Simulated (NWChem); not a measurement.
# trans-dichloroethylene (C2H2Cl2)

SMILES: Cl/C=C/Cl
```xyz
6

Cl    -2.1351    -0.3540     0.0000
C     -0.5566     0.3678     0.0000
C      0.5566    -0.3678     0.0000
Cl     2.1351     0.3540     0.0000
H     -0.5510     1.4596     0.0000
H      0.5510    -1.4596     0.0000
```
Charge 0, spin multiplicity 1.

All runs are NWChem calculations. Structure: optimised with B3LYP/def2-SVP, a minimum by its harmonic frequencies.

Symmetry labels belong to the abelian group C2h used in the runs, with the axes of the coordinates shown.

Task: List the lowest 4 singlet excitations that TD-PBE/def2-SVP gives, with oscillator strengths.

Result: 
```json
[
 {"state": "1", "symmetry": "bg", "energy (eV)": "5.83", "wavelength (nm)": "213", "f": "0.000"},
 {"state": "2", "symmetry": "bu", "energy (eV)": "6.01", "wavelength (nm)": "206", "f": "0.248"},
 {"state": "3", "symmetry": "bg", "energy (eV)": "6.22", "wavelength (nm)": "199", "f": "0.000"},
 {"state": "4", "symmetry": "au", "energy (eV)": "6.36", "wavelength (nm)": "195", "f": "0.000"}
]
```
